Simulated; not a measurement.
# CaBe2Ge2: one candidate structure, part 3 of 3

Aim: relax CaBe2Ge2 from this start, YAl2Si2 type (P-3m1, No. 164), and see where it ends.

DFT PBE, scalar-relativistic, plane waves, PAW.

**4. The relaxation (candidate A)**

input.yaml

```yaml
crystal:
  lattice:
    - [3.9878005559, 0.0, 0.0]
    - [-1.9939002779, 3.4535365866, 0.0]
    - [0.0, 0.0, 6.594039725]
  atoms:
    - { symbol: Ca, position: [0.0, 0.0, 0.0] }
    - { symbol: Be, position: [0.3333333333, 0.6666666667, 0.3283148884] }
    - { symbol: Be, position: [0.6666666667, 0.3333333333, 0.6716851116] }
    - { symbol: Ge, position: [0.3333333333, 0.6666666667, 0.6937651785] }
    - { symbol: Ge, position: [0.6666666667, 0.3333333333, 0.3062348215] }
basis:
  ecutwfc: 420
kpoints:
  mp_grid: { grid: [12, 12, 6] }
hamiltonian:
  xc: pbe
scf:
  occupations: { method: gaussian, width: 0.1 }
output:
  forces: true
  stress: true
  eigenvalues: true
  write_density: true
  write_potential: true
  elf: true
  volumetric_format: npy
relax:
  adjacent_minimum: "off"
  f_tol: 0.01
  max_steps: 80
  cell: { stress_tol: 0.05 }
```

Started as:

```
$ dft run input.yaml --threads 1 --pin off --max-ram 2560MiB --backend cpu --events-out ev --progress --plain --runs-dir out
```

Log:

```text
Warning: RAYON_NUM_THREADS=1 ignored (pool sized by the plan → 1); use --threads N
Engine: dft, aarch64-unknown-linux-gnu
Pseudopotentials: kind: paw
Pseudopotential: Ca, paw, valence charge 10, recommended cutoff 420 eV (normal), Ca.paw
Pseudopotential: Be, paw, valence charge 2, recommended cutoff 420 eV (normal), Be.paw
Pseudopotential: Ge, paw, valence charge 14, recommended cutoff 420 eV (normal), Ge.paw
Functional definition: PBE
  parameter kappa = 0.804
  parameter beta = 0.06672455060314922
  exchange = pbe_x(kappa = kappa, mu = beta*pi^2/3)
  correlation = pbe_c(beta = beta)
Crystal: 5 atoms, lattice volume = 90.813 Å³
Basis set: ecut = 420 eV, 1763 PW (Γ), exchange–correlation on 54×54×90 points (8 copies of the dense FFT grid, shifted against one another)
Bands: 26, of which v1, the nominal top of the filled ones, is band 21 counted from 1 (20 counted from 0)
Symmetry: 12 space group operations
Space group: P-3m1 (ITA 164), of the structure as read, at distance tolerance 4.5e-5 Å
k-points: 100 of 864
Non-local potential: Ca, projectors of the file, l = 0: 3, l = 1: 2, l = 2: 2
Non-local potential: Be, projectors of the file, l = 0: 2, l = 1: 2, l = 2: 1
Non-local potential: Ge, projectors of the file, l = 0: 2, l = 1: 2, l = 2: 3, l = 3: 1
PAW form: soft (Blöchl's): semilocal exchange-correlation on the pseudo side does not see the compensation charge
PAW one-centre angular grid: Ca, 110 points (default); XC on 64 Gauss nodes
PAW one-centre angular grid: Be, 110 points (default); XC on 64 Gauss nodes
PAW one-centre angular grid: Ge, 590 points (default); XC on 64 Gauss nodes
Initial density: superposition of atomic densities (neutral atoms: chi_scale 0, normalization atom), corrected by the library's trained network
Initial wavefunctions: pseudopotential atomic-orbital guess
Functional: x = pbe(κ = 0.804, μ = 0.2195149727645171), c = pbe(β = 0.06672455060314922)
SCF iter   1: F=—  HF=-10592.672676 eV  |F-HF|=—  |Δ(HF+E_count)|=         —  Δρ=2.41e-3  dr2=7.87e-3  ethr=1.77e-3  ⟨swp⟩=7.2  Hψ=12687  notcnv=0
preconditioner: auto → Kerker (q_TF=auto, 2.399 Å⁻¹)  [metal: Δε(μ)=0.035 eV  Ē_g=19.387 eV  σ=0.100 eV  W_gap=0.20  n_scr=22 (ndim 8)  ℏωp=24.6 eV  f_vac=0.006  D(μ)=1.61/eV (n_scr^D=2)]
SCF iter   2: F=—  HF=-10592.672014 eV  |F-HF|=—  |Δ(HF+E_count)|=   6.61e-4  Δρ=1.58e-3  dr2=3.83e-3  ethr=1.87e-5  ⟨swp⟩=1.8  Hψ=3712  notcnv=0
SCF iter   3: F=—  HF=-10592.671693 eV  |F-HF|=—  |Δ(HF+E_count)|=   3.21e-4  Δρ=3.42e-4  dr2=4.27e-4  ethr=9.12e-6  ⟨swp⟩=2.0  Hψ=3237  notcnv=0
SCF iter   4: F=—  HF=-10592.671694 eV  |F-HF|=—  |Δ(HF+E_count)|=   9.99e-7  Δρ=2.19e-4  dr2=1.44e-4  ethr=1.02e-6  ⟨swp⟩=2.3  Hψ=4558  notcnv=0
SCF iter   5: F=—  HF=-10592.671719 eV  |F-HF|=—  |Δ(HF+E_count)|=   2.52e-5  Δρ=1.40e-4  dr2=2.28e-5  ethr=3.44e-7  ⟨swp⟩=2.0  Hψ=4533  notcnv=0
SCF iter   6: F=—  HF=-10592.671607 eV  |F-HF|=—  |Δ(HF+E_count)|=   1.13e-4  Δρ=3.65e-5  dr2=1.34e-6  ethr=5.42e-8  ⟨swp⟩=2.0  Hψ=4542  notcnv=0
SCF iter   7: F=-10592.671608 eV  HF=-10592.671608 eV  |F-HF|=9.77e-8  |Δ(HF+E_count)|=   1.61e-6  Δρ=7.80e-6  dr2=7.10e-8  ethr=2.38e-10  ⟨swp⟩=8.4  Hψ=17359  notcnv=0
SCF 1 converged in 7 iterations: F = -10592.671608 eV  dr2 = 7.10e-8
relax step   1: F+E_penalty+E_count = -10592.67160830 eV  Δ(F+E_penalty+E_count) = +0.000e0 eV  max|allowed force component| = 9.571e-3 eV/Å  Δτ_max = 0.0000 Å  P = -0.088 GPa  Ω = 90.813 Å³  (7 SCF iters, dr2 threshold 1.00e-7 eV, accepted)
Crystal: 5 atoms, lattice volume = 90.459 Å³
Basis set: ecut = 420 eV, 1761 PW (Γ), exchange–correlation on 54×54×90 points (8 copies of the dense FFT grid, shifted against one another)
Initial density: handed on by an earlier stage of this run
Initial wavefunctions: those handed on with the density
iter 1 solved again at ethr=3.74e-6 eV; its pass at ethr=3.10e-3 eV (dr2=1.57e-3 eV) is discarded
SCF iter   1: F=—  HF=-10592.672532 eV  |F-HF|=—  |Δ(HF+E_count)|=         —  Δρ=5.76e-4  dr2=1.56e-3  ethr=3.74e-6  ⟨swp⟩=2.0  Hψ=13943  notcnv=0
preconditioner: auto → Kerker (q_TF=auto, 2.401 Å⁻¹)  [metal: Δε(μ)=0.016 eV  Ē_g=19.384 eV  σ=0.100 eV  W_gap=0.09  n_scr=22 (ndim 8)  ℏωp=24.7 eV  f_vac=0.003  D(μ)=1.62/eV (n_scr^D=2)]
SCF iter   2: F=—  HF=-10592.672363 eV  |F-HF|=—  |Δ(HF+E_count)|=   1.69e-4  Δρ=3.52e-4  dr2=6.50e-4  ethr=3.72e-6  ⟨swp⟩=1.0  Hψ=2605  notcnv=0
SCF iter   3: F=—  HF=-10592.672234 eV  |F-HF|=—  |Δ(HF+E_count)|=   1.29e-4  Δρ=1.12e-4  dr2=3.70e-5  ethr=1.55e-6  ⟨swp⟩=2.0  Hψ=3014  notcnv=0
SCF iter   4: F=—  HF=-10592.672101 eV  |F-HF|=—  |Δ(HF+E_count)|=   1.33e-4  Δρ=5.45e-5  dr2=7.66e-6  ethr=8.81e-8  ⟨swp⟩=2.0  Hψ=4594  notcnv=0
SCF iter   5: F=—  HF=-10592.672100 eV  |F-HF|=—  |Δ(HF+E_count)|=   1.23e-6  Δρ=2.91e-5  dr2=1.37e-6  ethr=1.82e-8  ⟨swp⟩=3.0  Hψ=4613  notcnv=0
SCF iter   6: F=-10592.672100 eV  HF=-10592.672100 eV  |F-HF|=7.01e-8  |Δ(HF+E_count)|=   4.74e-7  Δρ=8.04e-6  dr2=1.02e-7  ethr=8.15e-10  ⟨swp⟩=9.4  Hψ=17302  notcnv=0
SCF 2 converged in 6 iterations: F = -10592.672100 eV  dr2 = 1.02e-7
relax step   2: F+E_penalty+E_count = -10592.67210025 eV  Δ(F+E_penalty+E_count) = -4.920e-4 eV  max|allowed force component| = 8.365e-3 eV/Å  Δτ_max = 0.0086 Å  P = +0.089 GPa  Ω = 90.459 Å³  energy of the carried Pulay correction = +4.743e-5 eV  (6 SCF iters, dr2 threshold 3.42e-7 eV, accepted)
Crystal: 5 atoms, lattice volume = 90.589 Å³
iter 1 solved again at ethr=2.05e-7 eV; its pass at ethr=3.10e-3 eV (dr2=8.63e-5 eV) is discarded
SCF iter   1: F=—  HF=-10592.672303 eV  |F-HF|=—  |Δ(HF+E_count)|=         —  Δρ=1.56e-4  dr2=8.54e-5  ethr=2.05e-7  ⟨swp⟩=2.0  Hψ=13582  notcnv=0
preconditioner: auto → Kerker (q_TF=auto, 2.400 Å⁻¹)  [metal: Δε(μ)=0.023 eV  Ē_g=19.394 eV  σ=0.100 eV  W_gap=0.13  n_scr=22 (ndim 8)  ℏωp=24.7 eV  f_vac=0.003  D(μ)=1.62/eV (n_scr^D=2)]
SCF iter   2: F=—  HF=-10592.672175 eV  |F-HF|=—  |Δ(HF+E_count)|=   1.28e-4  Δρ=9.17e-5  dr2=3.53e-5  ethr=2.03e-7  ⟨swp⟩=1.1  Hψ=2612  notcnv=0
SCF iter   3: F=—  HF=-10592.672167 eV  |F-HF|=—  |Δ(HF+E_count)|=   8.05e-6  Δρ=3.00e-5  dr2=2.41e-6  ethr=8.41e-8  ⟨swp⟩=2.0  Hψ=3007  notcnv=0
SCF iter   4: F=—  HF=-10592.672166 eV  |F-HF|=—  |Δ(HF+E_count)|=   8.18e-7  Δρ=1.45e-5  dr2=4.66e-7  ethr=5.74e-9  ⟨swp⟩=2.0  Hψ=4595  notcnv=0
SCF iter   5: F=—  HF=-10592.672166 eV  |F-HF|=—  |Δ(HF+E_count)|=   7.20e-8  Δρ=7.07e-6  dr2=8.03e-8  ethr=1.11e-9  ⟨swp⟩=3.0  Hψ=4613  notcnv=0
SCF iter   6: F=-10592.672166 eV  HF=-10592.672166 eV  |F-HF|=4.56e-9  |Δ(HF+E_count)|=   2.53e-8  Δρ=2.18e-6  dr2=6.62e-9  ethr=1.54e-10  ⟨swp⟩=7.1  Hψ=14095  notcnv=0
SCF 3 converged in 6 iterations: F = -10592.672166 eV  dr2 = 6.62e-9
relax step   3: F+E_penalty+E_count = -10592.67216572 eV  Δ(F+E_penalty+E_count) = -6.546e-5 eV  max|allowed force component| = 3.392e-3 eV/Å  Δτ_max = 0.0019 Å  P = +0.013 GPa  Ω = 90.589 Å³  energy of the carried Pulay correction = +3.023e-5 eV  (6 SCF iters, dr2 threshold 6.48e-8 eV, accepted)
Initial wavefunctions: pseudopotential atomic-orbital guess (no wavefunctions were taken with the density)
iter 1 solved again at ethr=1.11e-7 eV; its pass at ethr=3.10e-3 eV (dr2=4.67e-5 eV) is discarded
SCF iter   1: F=—  HF=-10592.671656 eV  |F-HF|=—  |Δ(HF+E_count)|=         —  Δρ=2.73e-4  dr2=1.41e-6  ethr=1.11e-7  ⟨swp⟩=3.0  Hψ=19016  notcnv=0
preconditioner: auto → Kerker (q_TF=auto, 2.400 Å⁻¹)  [metal: Δε(μ)=0.023 eV  Ē_g=19.391 eV  σ=0.100 eV  W_gap=0.13  n_scr=22 (ndim 8)  ℏωp=24.7 eV  f_vac=0.003  D(μ)=1.62/eV (n_scr^D=2)]
SCF iter   2: F=—  HF=-10592.671979 eV  |F-HF|=—  |Δ(HF+E_count)|=   3.23e-4  Δρ=1.38e-4  dr2=3.60e-7  ethr=3.36e-9  ⟨swp⟩=2.0  Hψ=3207  notcnv=0
SCF iter   3: F=—  HF=-10592.672133 eV  |F-HF|=—  |Δ(HF+E_count)|=   1.55e-4  Δρ=2.88e-6  dr2=3.23e-9  ethr=8.58e-10  ⟨swp⟩=1.7  Hψ=2775  notcnv=0
SCF iter   4: F=—  HF=-10592.672133 eV  |F-HF|=—  |Δ(HF+E_count)|=   4.21e-8  Δρ=8.87e-7  dr2=1.39e-9  ethr=7.69e-12  ⟨swp⟩=2.0  Hψ=4598  notcnv=0
SCF iter   5: F=—  HF=-10592.672133 eV  |F-HF|=—  |Δ(HF+E_count)|=  4.22e-10  Δρ=5.00e-7  dr2=6.68e-10  ethr=3.30e-12  ⟨swp⟩=2.0  Hψ=4013  notcnv=0
SCF iter   6: F=—  HF=-10592.672133 eV  |F-HF|=—  |Δ(HF+E_count)|=  3.67e-10  Δρ=1.58e-7  dr2=5.58e-11  ethr=1.59e-12  ⟨swp⟩=2.0  Hψ=3286  notcnv=0
SCF iter   7: F=-10592.672133 eV  HF=-10592.672133 eV  |F-HF|=0.00e0  |Δ(HF+E_count)|=  2.00e-11  Δρ=3.90e-8  dr2=1.63e-12  ethr=1.00e-12  ⟨swp⟩=5.1  Hψ=10087  notcnv=0
SCF 4 converged in 7 iterations: F = -10592.672133 eV  dr2 = 1.63e-12
relax step   4: F+E_penalty+E_count = -10592.67213347 eV  Δ(F+E_penalty+E_count) = +3.225e-5 eV  max|allowed force component| = 3.402e-3 eV/Å  Δτ_max = 0.0000 Å  P = +0.013 GPa  Ω = 90.589 Å³  stress off target by 2.00e-2 GPa  SCF on the basis re-selected at this cell (its energy is not comparable with the rows above)  (7 SCF iters)
basis re-selected at this cell: Δ(F+E_penalty+E_count) = +3.225e-5 eV, ΔP = -0.000 GPa vs the last step (what re-selecting the basis moved, of the pressure what is left beyond the Pulay correction that the steps carried, after the strain that the cell walked since its last selection, with what the two solves' SCF thresholds leave and, on support functions, any second-order correction that the steps lacked; it is no measure of the basis error at this ecutwfc). This SCF's stress stands 2.00e-2 GPa from its target on what of the cell is left free (relax.cell.stress_tol is 5.00e-2 GPa) and its largest allowed force component is 3.40e-3 eV/Å (relax.f_tol is 1.00e-2 eV/Å): within both
SCF converged after 7 iterations
Free energy (F): -10592.672133 eV
Harris-Foulkes:  -10592.672133 eV  (|F-HF|=0.00e0)
Internal energy: -10592.664029 eV  (E = F + TS)
E sigma→0 (E₀):  -10592.668081 eV
Entropy (-TS):   -0.008105 eV (-1.621 meV/atom)
Fermi energy:    7.588927 eV
--- Per-component energies (eV) ---
  E_band       = -423.875396
  E_kinetic    = 539.252632
  E_local      = -5726.576159  (includes V_loc(G=0)·N_el)
  E_nonlocal   = 908.874076
  E_hartree    = 2443.447805
  E_xc         = -326.727471
  E_vxc        = -340.514706  (∫ρ·V_xc dr)
  E_paw        = -5016.236403  (= ΣΔE_a)
  E_vpaw       = -691.807432  (= ΣTr[D̂ρ^β])
  E_aug_tail   = 0.000581  (compensation charges beyond the density's cutoff)
  E_ewald      = -3414.699090
  E_smearing   = -0.008105  (= −TS)
  E_closure    = 0.000000  (closes the sum)
  Σ components = -10592.672133   (vs F -10592.672133, Δ=0.00e0)
--- Forces (eV/Å), atoms counted from 1 ---
  atom   1  Ca     0.00000000    -0.00000000     0.00000000
  atom   2  Be     0.00000000    -0.00000000    -0.00340195
  atom   3  Be    -0.00000000     0.00000000     0.00340195
  atom   4  Ge     0.00000000    -0.00000000    -0.00056951
  atom   5  Ge    -0.00000000     0.00000000     0.00056951
  max |Σ_I F_I| component: 1.11e-16 eV/Å
--- Stress (GPa, compression-positive) ---
        0.009806      -0.000000       0.000000
       -0.000000       0.009806       0.000000
        0.000000       0.000000       0.019967
  P = ⅓ Tr σ = 0.0132 GPa (0.132 kbar)
--- Band table (eV; the first three rows and the last of 100) ---
  k-point 0: bands = ["-32.9291", "-16.2585", "-16.2523", "-16.2236", "-16.2236", "-16.2093", "-16.2093", "-16.1746", "-16.1746", "-16.1710", "-16.1710", "-13.9893", "-13.9388", "-13.9388", "-2.8006", "-0.3743", "3.2636", "7.0233", "7.0233", "9.1393", "9.1393", "9.2142", "10.1581", "10.7233", "10.7233", "11.3651"]
  k-point 1: bands = ["-32.9291", "-16.2586", "-16.2522", "-16.2241", "-16.2241", "-16.2091", "-16.2091", "-16.1744", "-16.1744", "-16.1711", "-16.1711", "-13.9895", "-13.9388", "-13.9388", "-2.7454", "-0.5570", "3.6117", "7.0898", "7.0898", "8.6680", "8.8990", "8.8990", "9.9293", "10.5722", "10.5722", "11.4855"]
  k-point 2: bands = ["-32.9291", "-16.2588", "-16.2520", "-16.2249", "-16.2249", "-16.2085", "-16.2085", "-16.1738", "-16.1738", "-16.1713", "-16.1713", "-13.9899", "-13.9388", "-13.9388", "-2.6148", "-0.9023", "4.4454", "7.2645", "7.2645", "7.4535", "8.4623", "8.4623", "9.8451", "10.3581", "10.3581", "11.4485"]
  k-point 99: bands = ["-32.9201", "-16.2536", "-16.2536", "-16.2302", "-16.2180", "-16.2180", "-16.2067", "-16.1698", "-16.1675", "-16.1675", "-16.1648", "-14.0163", "-14.0163", "-13.9548", "-0.4536", "-0.4536", "3.7022", "3.7022", "4.0109", "5.2604", "7.2542", "7.2542", "10.0614", "10.0614", "12.1065", "13.5244"]
--- Relaxed structure (3 steps of the walk, 3 accepted, 1 SCFs on fresh bases) ---
  F+E_penalty+E_count = -10592.67213347 eV   max|allowed force component| = 3.402e-3 eV/Å   (the final SCF, on the basis selected at the relaxed cell)
  cell:  # Å, volume = 90.5889 Å³
    - [3.990905739124393, -2.8890092698714582e-11, -1.2433568527298545e-18]
    - [-1.9954528695371772, 3.456225754205281, 4.1445228424097703e-19]
    - [-2.0559565014289835e-18, -3.956690131696995e-19, 6.567521921967737]
  atoms:
    - { symbol: Ca, position: [5.381444122405721e-35, 2.230675594265888e-35, -2.6307446547522993e-20] }
    - { symbol: Be, position: [0.3333333333333333, 0.6666666666666666, 0.327147904053112] }
    - { symbol: Be, position: [0.6666666666666667, 0.33333333333333337, 0.6728520959468879] }
    - { symbol: Ge, position: [0.3333333333333333, 0.6666666666666666, 0.693910732167539] }
    - { symbol: Ge, position: [0.6666666666666667, 0.33333333333333337, 0.306089267832461] }
```

It took 63 s on 1 thread of Arm Neoverse V1, shared host; peak memory 0.48 GiB.

Relaxation path:

| step | E - E(step 1) (eV/cell) | largest force component (eV/Å) | pressure (GPa) | volume (Å³) |
| --- | --- | --- | --- | --- |
| 1 | 0.0000 | 0.0096 | -0.09 | 90.81 |
| 2 | -0.0005 | 0.0084 | 0.09 | 90.46 |
| 3 | -0.0006 | 0.0034 | 0.01 | 90.59 |
| 4 | -0.0005 | 0.0034 | 0.01 | 90.59 |

Step 1 is the start. Step 4 repeats the geometry before it on a plane-wave basis chosen anew for that cell, so its energy need not be comparable with the rows above.

|  | before | after | change |
| --- | --- | --- | --- |
| a (Å) | 3.988 | 3.991 | +0.1 % |
| b (Å) | 3.988 | 3.991 | +0.1 % |
| c (Å) | 6.594 | 6.568 | -0.4 % |
| volume (Å³/atom) | 18.16 | 18.12 | -0.2 % |
| shortest distance (Å) | 2.307 | 2.308 | +0.1 % |
| space group (0.01 Å) | P-3m1 | P-3m1 | same |

The run keeps the 12 symmetry operations of the start, so it could not have lowered the symmetry.

Density in a lattice plane of the grid's cell (edges 3.99 and 6.57 Å, at 0.333 of the third edge), which holds Be and Ge.

Values in e/Å³, 12 rows by 8 columns:
```
 0.09  0.13  0.11  0.08  0.07  0.07  0.07  0.07
 0.14  0.16  0.15  0.14  0.13  0.13  0.13  0.13
 0.23  0.24  0.24  0.23  0.23  0.18  0.20  0.23
 0.23  0.24  0.24  0.24  0.24  0.09  0.15  0.24
 0.15  0.14  0.14  0.16  0.19  0.21  0.21  0.18
 0.11  0.09  0.09  0.12  0.20  0.28  0.26  0.17
 0.15  0.10  0.11  0.19  0.41  1.02  0.79  0.31
 0.25  0.14  0.16  0.31  1.28 25.12 11.54  0.70
 0.23  0.14  0.16  0.29  0.91  9.77  4.99  0.57
 0.14  0.11  0.11  0.17  0.30  0.48  0.42  0.25
 0.09  0.11  0.10  0.09  0.11  0.13  0.12  0.10
 0.09  0.16  0.13  0.07  0.06  0.06  0.06  0.06
```
Columns run along the first of these edges and rows up along the second, over one cell in 8 and 12 even steps from the bottom left corner. Atoms in the plane (fractional): Be at (0.67, 0.67), Ge at (0.67, 0.31).

ELF in the same plane.

Ten even steps from '0' (0.00) to '9' (0.72):
```
00110012232210
11111134444432
54334567666676
87777898655788
98778998411599
97678996100289
87667885000168
66556765211367
44444556677665
33333457888765
43223566655666
65335765433457
86457864100257
97668964000157
97668975201358
86457886544578
53223687666787
11001246777653
00110013444421
01110001222210
```
Columns run along the first of these edges and rows up along the second, over one cell in 14 and 20 even steps from the bottom left corner. Atoms in the plane (fractional): Be at (0.67, 0.67), Ge at (0.67, 0.31).

Both are smooth fields of the valence electrons: close to the nuclei they are not physical.

Outside the cores ELF peaks at 0.84 on the Be–Ge line, 1.0 Å from Be.

**5. What came out**

The summary covers parts 1 to 3.

Formation energies count from the elements, computed with the same settings in runs not shown here.

Rows marked E are candidates relaxed earlier by the same steps.

```
candidate                            start  space group at the end  atoms  volume (Å³/atom)  energy above the lowest (meV/atom)  gap on the mesh (eV)  formation energy (eV/atom)
       E2  ThCr2Si2 type (I4/mmm, No. 139)                  I4/mmm      5             16.19                                 0.0                  0.00                      -0.237
       E1   LiCu2P2 type (I4/mmm, No. 139)                  I4/mmm      5             16.20                                 0.0                  0.00                      -0.237
        A    YAl2Si2 type (P-3m1, No. 164)                   P-3m1      5             18.12                               173.9                  0.00                      -0.063
```

What this shows: E2 and E1 end within 0.1 meV/atom of each other in the same space group, most likely the same structure. The ranking holds among these candidates alone. With -0.24 eV/atom the lowest lies under the elements, which doesn't yet make it stable against other compounds of them.
